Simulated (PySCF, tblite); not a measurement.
**BBrH₇N₂Si₂ radical: geometry, infrared bands and EPR parameters**

Aim: predict the infrared bands and EPR parameters of BBrH₇N₂Si₂ radical (`[NH]B(Br)N([SiH3])[SiH3]`).

Computed with tblite 0.8.0 and PySCF 2.14.0, with density-fitted response routines of our own, on a single molecule in the gas phase. Atoms count from 0, in the outputs and in this text.

## (1) Starting geometry

13 atoms, charge 0, multiplicity 2; geometry from: force field or distance geometry start.

Bonds of the start (Å): N0–B1 1.51, B1–Br2 2.02, B1–N3 1.48, N3–Si4 1.72, N3–Si5 1.74, N0–H6 1.06, Si4–H7 1.48, Si4–H8 1.48, Si4–H9 1.47, Si5–H10 1.48, Si5–H11 1.49, Si5–H12 1.46.

## (2) Geometry optimisation with GFN2-xTB

The job: settings as JSON, then the geometry in Å.

```
{"job": {"kind": "relax", "xc": "GFN2-xTB", "basis": "xTB"}, "charge": 0, "multiplicity": 2}
N     -1.810700     1.615600    -0.335700
B     -0.589600     1.189800     0.452100
Br    -0.702100     1.498300     2.448400
N      0.138900    -0.013400     0.002100
Si     1.796300     0.077300    -0.434800
Si    -0.713600    -1.526400    -0.109100
H     -2.045200     2.588300     0.017700
H      2.688500     0.094700     0.746400
H      2.053600     1.344200    -1.159900
H      2.295500    -0.996000    -1.314700
H     -1.628800    -1.489500    -1.271500
H     -1.605500    -1.656100     1.071400
H      0.118400    -2.726500    -0.130200
```

Launch:

```bash
> OMP_NUM_THREADS=1 python probes_run.py task.json out
```

One launch serves the whole session: the jobs run in the order shown.

The log of the run:

```text
step      E/eV     max force
  0    -495.42739    4.995
  1    -496.02757    3.263
  2    -496.08707    7.208
  3    -496.35768    1.584
  4    -496.42575    0.843
  5    -496.52307    0.845
  6    -496.54048    0.484
  7    -496.55343    0.302
  8    -496.56486    0.486
  9    -496.58016    0.484
 10    -496.58994    0.271
 11    -496.59628    0.246
 12    -496.60119    0.150
 13    -496.60453    0.193
 14    -496.60704    0.139
 15    -496.60869    0.086
 16    -496.60982    0.108
 17    -496.61096    0.137
 18    -496.61237    0.143
 19    -496.61394    0.108
 20    -496.61545    0.131
 21    -496.61706    0.147
 22    -496.61939    0.172
 23    -496.62243    0.181
 24    -496.62514    0.130
 25    -496.62689    0.094
 26    -496.62822    0.104
 27    -496.62938    0.087
 28    -496.63037    0.077
 29    -496.63124    0.070
 30    -496.63197    0.078
 31    -496.63251    0.065
 32    -496.63285    0.052
 33    -496.63312    0.061
 34    -496.63348    0.065
 35    -496.63395    0.067
 36    -496.63437    0.060
 37    -496.63460    0.042
 38    -496.63473    0.036
 39    -496.63485    0.034
 40    -496.63499    0.039
 41    -496.63510    0.029
 42    -496.63516    0.021
 43    -496.63521    0.023
 44    -496.63530    0.036
 45    -496.63547    0.057
 46    -496.63577    0.072
 47    -496.63614    0.064
 48    -496.63646    0.044
 49    -496.63669    0.044
 50    -496.63697    0.056
 51    -496.63763    0.098
 52    -496.63957    0.174
 53    -496.64158    0.339
 54    -496.64563    0.242
 55    -496.65272    0.232
 56    -496.65839    0.190
 57    -496.65962    0.305
 58    -496.66192    0.163
 59    -496.66484    0.119
 60    -496.67428    0.337
 61    -496.67759    0.234
 62    -496.68078    0.120
 63    -496.68307    0.277
 64    -496.68564    0.285
 65    -496.69010    0.266
 66    -496.69701    0.297
 67    -496.69262    0.684
 68    -496.70634    0.256
 69    -496.71140    0.228
 70    -496.71850    0.242
 71    -496.72220    0.403
 72    -496.72434    0.331
 73    -496.73075    0.130
 74    -496.73292    0.111
 75    -496.73498    0.119
 76    -496.73640    0.129
 77    -496.73742    0.161
 78    -496.73962    0.215
 79    -496.74246    0.233
 80    -496.74534    0.190
 81    -496.74714    0.124
 82    -496.74797    0.083
 83    -496.74842    0.065
 84    -496.74892    0.064
 85    -496.74943    0.046
 86    -496.74990    0.055
 87    -496.75046    0.077
 88    -496.75115    0.051
 89    -496.75213    0.046
 90    -496.75249    0.043
 91    -496.75270    0.042
 92    -496.75297    0.043
 93    -496.75348    0.049
 94    -496.75428    0.057
 95    -496.75498    0.072
 96    -496.75532    0.041
 97    -496.75550    0.025
 98    -496.75559    0.025
 99    -496.75566    0.023
100    -496.75576    0.029
101    -496.75593    0.037
102    -496.75623    0.053
103    -496.75675    0.061
104    -496.75744    0.071
105    -496.75798    0.061
106    -496.75836    0.050
107    -496.75875    0.062
108    -496.75959    0.088
109    -496.76119    0.134
110    -496.76297    0.140
111    -496.76456    0.085
112    -496.76539    0.087
113    -496.76551    0.100
114    -496.76606    0.047
115    -496.76636    0.054
116    -496.76674    0.039
117    -496.76707    0.043
118    -496.76735    0.030
119    -496.76753    0.068
120    -496.76766    0.031
121    -496.76782    0.023
122    -496.76797    0.025
123    -496.76806    0.037
124    -496.76813    0.017
125    -496.76816    0.012
126    -496.76818    0.008
```

Along the way: (not every step is listed)

| step | energy from step 0 (eV) | largest force (eV/Å) |
| --- | --- | --- |
| 0 | 0.0000 | 4.9946 |
| 1 | -0.6002 | 3.2631 |
| 2 | -0.6597 | 7.2083 |
| 3 | -0.9303 | 1.5843 |
| 4 | -0.9984 | 0.8434 |
| 5 | -1.0957 | 0.8450 |
| 6 | -1.1131 | 0.4841 |
| 7 | -1.1260 | 0.3016 |
| 8 | -1.1375 | 0.4864 |
| 19 | -1.1866 | 0.1078 |
| 30 | -1.2046 | 0.0784 |
| 41 | -1.2077 | 0.0290 |
| 52 | -1.2122 | 0.1740 |
| 63 | -1.2557 | 0.2770 |
| 74 | -1.3055 | 0.1109 |
| 85 | -1.3220 | 0.0462 |
| 96 | -1.3279 | 0.0414 |
| 107 | -1.3314 | 0.0621 |
| 118 | -1.3400 | 0.0302 |
| 121 | -1.3404 | 0.0234 |
| 122 | -1.3406 | 0.0253 |
| 123 | -1.3407 | 0.0371 |
| 124 | -1.3407 | 0.0175 |
| 125 | -1.3408 | 0.0124 |
| 126 | -1.3408 | 0.0081 |

Close pairs (by a distance rule), those that changed most:

```csv
bond,before (Å),after (Å),change (Å)
N0–B1,1.514,1.340,-0.174
N0–H6,1.061,1.001,-0.061
B1–N3,1.477,1.419,-0.057
B1–Br2,2.023,1.968,-0.056
N3–Si4,1.716,1.753,+0.037
Si5–H11,1.485,1.463,-0.023
N3–Si5,1.740,1.760,+0.019
Si5–H10,1.480,1.461,-0.019
```

The final coordinates are the input of the step that follows.

## (3) Vibrational analysis with GFN2-xTB

The job: settings as JSON, then the geometry in Å.

```
{"job": {"kind": "ir", "xc": "GFN2-xTB", "basis": "xTB"}, "charge": 0, "multiplicity": 2}
N     -1.957409     1.143307     0.441026
B     -0.619769     1.084894     0.376992
Br     0.312797     2.736662     0.899754
N      0.135763    -0.045564    -0.030553
Si     1.888029     0.004287    -0.070088
Si    -0.856112    -1.438741    -0.444894
H     -2.619931     1.844693     0.706144
H      2.368218     0.277083     1.285935
H      2.290093     1.054131    -1.008268
H      2.301994    -1.316257    -0.529224
H     -1.785499    -1.025339    -1.493565
H     -1.546155    -1.868858     0.770965
H      0.083594    -2.449811    -0.921952
```

The log of the run:

```text
mode    cm-1     km/mol
  1      33.6      0.21
  2      56.0      2.01
  3     107.7      0.16
  4     140.9      0.66
  5     157.4      0.35
  6     194.9      0.62
  7     236.6      0.80
  8     266.0      1.56
  9     415.5     96.12
 10     435.7      4.63
 11     475.7      3.88
 12     560.8      5.07
 13     568.0      3.88
 14     568.1     13.22
 15     595.2    157.20
 16     631.1     96.98
 17     652.4    201.96
 18     753.0     82.31
 19     755.3     64.12
 20     763.3     75.70
 21     773.9    254.73
 22     786.2    605.58
 23     823.9    443.46
 24     960.6    226.89
 25    1087.4     96.40
 26    1441.4     47.31
 27    2250.4    156.25
 28    2254.5    144.67
 29    2261.1    293.95
 30    2274.9    255.29
 31    2280.3    107.86
 32    2312.3    451.40
 33    3563.1      5.85
```

The strongest bands and the atoms that carry them (share of the mass-weighted mode):

| cm⁻¹ | km/mol | atoms |
| --- | --- | --- |
| 652 | 202.0 | H6 27 %, B1 19 %, H12 12 % |
| 774 | 254.7 | H9 45 %, H8 19 %, H7 19 % |
| 786 | 605.6 | H12 21 %, H11 18 %, H10 17 %, H9 12 % |
| 824 | 443.5 | H9 22 %, H12 17 %, H7 16 %, H8 16 % |
| 961 | 226.9 | N3 79 % |
| 2261 | 293.9 | H11 82 %, H7 15 % |
| 2275 | 255.3 | H10 86 % |
| 2312 | 451.4 | H9 86 % |

## (4) g tensor and hyperfine couplings: B3LYP/def2-TZVP-core+pcH-1

The job, as its differences from that of step 3:

```diff
@@ -1,2 +1,2 @@
-{"job": {"kind": "ir", "xc": "GFN2-xTB", "basis": "xTB"}, "charge": 0, "multiplicity": 2}
+{"job": {"kind": "epr", "basis": "pcH-1"}, "charge": 0, "multiplicity": 2}
 N     -1.957409     1.143307     0.441026
```

Method: UKS B3LYP, def2-TZVP-core on Br, pcH-1 on B H N Si, non-relativistic, mean-field spin-orbit, GIAO.

The log of the run:

```text
UKS, coarse grid
  cycle   1  E = -3291.70959889  |g| = 1.64e+00
  cycle   2  E = -3291.44465295  |g| = 1.08e+00
  cycle   3  E = -3291.34678438  |g| = 9.93e-01
  cycle   4  E = -3291.80496799  |g| = 2.97e-01
  cycle   5  E = -3291.84715069  |g| = 1.05e-01
  cycle   6  E = -3291.85180857  |g| = 3.85e-02
  cycle   7  E = -3291.85250661  |g| = 8.85e-03
  cycle   8  E = -3291.85257003  |g| = 5.48e-03
  cycle   9  E = -3291.85258862  |g| = 2.02e-03
  cycle  10  E = -3291.85259043  |g| = 5.67e-04
UKS, final grid
  cycle   1  E = -3291.85260740  |g| = 6.27e-04
  cycle   2  E = -3291.85260707  |g| = 1.07e-03
  cycle   3  E = -3291.85260760  |g| = 1.28e-04
  cycle   4  E = -3291.85260761  |g| = 5.53e-05
  cycle   5  E = -3291.85260762  |g| = 3.66e-05
  cycle   6  E = -3291.85260762  |g| = 2.67e-05
E = -3291.85260762 Eh   <S^2> = 0.7554 (exact 0.7500)
g shifts (ppm)      1          2          3
  rmc          -247       -247       -247
  gc             52          9         31
  oz_so      -52933      21624      23072
  total      -52758      21669      22956
hyperfine (MHz)  atom isotope    a_iso     a_fc   dipolar eigenvalues
    0   14N      71.49      74.60    -38.74    -34.71     73.45
    1   11B       8.88       8.59    -10.07     -6.31     16.39
    2  79Br      53.97       5.61   -165.55   -164.38    329.93
    3   14N       2.47       2.64     -1.22     -0.61      1.83
    4  29Si      -0.10      -0.11     -0.71      0.21      0.50
    5  29Si      -1.63      -1.62     -1.32      0.01      1.31
    6    1H      12.67      15.03    -44.33    -14.25     58.59
    7    1H       0.32       0.30     -1.08     -0.48      1.56
    8    1H      -0.46      -0.48     -1.09     -0.47      1.56
    9    1H       6.43       6.43     -0.67     -0.36      1.03
   10    1H      13.95      14.00     -3.35     -2.49      5.84
   11    1H       5.98       6.02     -2.82     -2.27      5.09
   12    1H       7.57       7.60     -1.09     -0.89      1.98
```

Wall time 3.2 min (1 thread of Arm Neoverse V2, shared host); peak memory 1.3 GiB.

Principal g values 1.94956, 2.02399, 2.02528; g(iso) = 1.99961, against 2.00232 for a free electron.

Hyperfine couplings; where a row names several nuclei, a(iso) is their mean (it holds for fast rotation or exchange) and the dipolar term the largest among them:

```csv
nuclei,isotope,a(iso) (MHz),"a(iso) (G, at g = 2.0023)",largest dipolar term (MHz)
N0,14N,71.5,25.5,73.5
Br2,79Br,54.0,19.3,329.9
H6,1H,12.7,4.5,58.6
B1,11B,8.9,3.2,16.4
"H7, H8, H9, H10, H11, H12",1H,5.6,2.0,5.8
N3,14N,2.5,0.9,1.8
"Si4, Si5",29Si,-0.9,-0.3,-1.3
```

Mulliken spin populations:

N0 0.85; B1 -0.05; Br2 0.18; N3 0.01; Si4 0.00; Si5 0.00; H6 -0.01; H7 0.00; H8 0.00; H9 0.00; H10 0.00; H11 0.00; H12 0.00

In first order the couplings over 0.8 MHz of 14N, 79Br, 1H, 11B give 1996 distinct lines over 136.6 G, if the averaged nuclei exchange fast; the same motion can average rows kept apart here too.

The fields below are evaluated on a grid from the run's orbitals.

ELF in a plane through or near 9 of the atoms.

Ten even steps from ' ' (0.00) to '@' (1.00):
```
                                                        
                            ........                    
                      ..::==++****++--..                
                    ::==**##**##%%%%**--                
                    --**%%--##++++%%##--                
                    ..++%%--++====**==                  
              ......    ==**######==....**%%%%==        
            ..--==--....  ..==::..==****@@@@@@##::      
            ......##..::++**##====**++++%%@@##--        
          ::==----##::==%%..**##::++######++..          
        ::##@@@@++..::####..++**....==##**--            
      ::##@@@@@@@@@@..::++%%##==..      ..              
      ..**@@@@@@@@==    ::..**##  ::::                  
        ..**%%**..  **@@@@++++**..==--..                
                  ==@@@@@@@@**..::::::                  
                  ##@@@@@@@@**..                        
                  --%%@@@@##::                          
                      ....                              
                                                        
                                                        
```
The map spans 11.2 Å across and 10.9 Å up, centred on the molecule. Atoms in the plane (x, y in Å): N0 (2.2, 0.7), B1 (0.9, 1.0), Br2 (0.4, 2.9), N3 (-0.1, 0.0), Si4 (-1.8, 0.4), Si5 (0.5, -1.7), H6 (3.0, 1.3), H9 (-2.6, -0.8), H12 (-0.7, -2.5).

On the surface of density 0.002 e/bohr³ the electrostatic potential runs from -0.45 V near N0 to 1.87 V near H6.

The spin density lies nearest to N0 67 %; Br2 18 %; H6 6 %.

## (5) Results

| quantity | value |
| --- | --- |
| strongest single infrared mode (GFN2-xTB) | 786 cm⁻¹, 606 km/mol |
| zero-point energy (GFN2-xTB) | 44.9 kcal/mol |
| g(iso) (B3LYP) | 1.99961 |
| ⟨S²⟩ | 0.755 (exact 0.75) |
| largest a(iso) (averaged by class) | 14N on N0, 71.5 MHz |
| potential on the surface of density 0.002 e/bohr³, 1st and 99th percentile | -0.45 V and 1.87 V |

What this shows: Relaxing lowered the energy by 1.341 eV in 126 steps; the close pair that moved most is N0–B1, from 1.514 to 1.340 Å. All 33 modes are real, so the xTB geometry is a minimum. The strongest single mode, at 786 cm⁻¹, is spread over several atoms, H12, H11, H10, H9 among them. Unscaled tight-binding wavenumbers are off by several per cent, some by more. Its intensities can rank the bands wrongly. Most of the unpaired spin sits on N0 (0.85 e). The isotropic g lies 2.7 ppt below the free-electron value. The hyperfine terms hold no scalar relativity, which the heavier nuclei need.
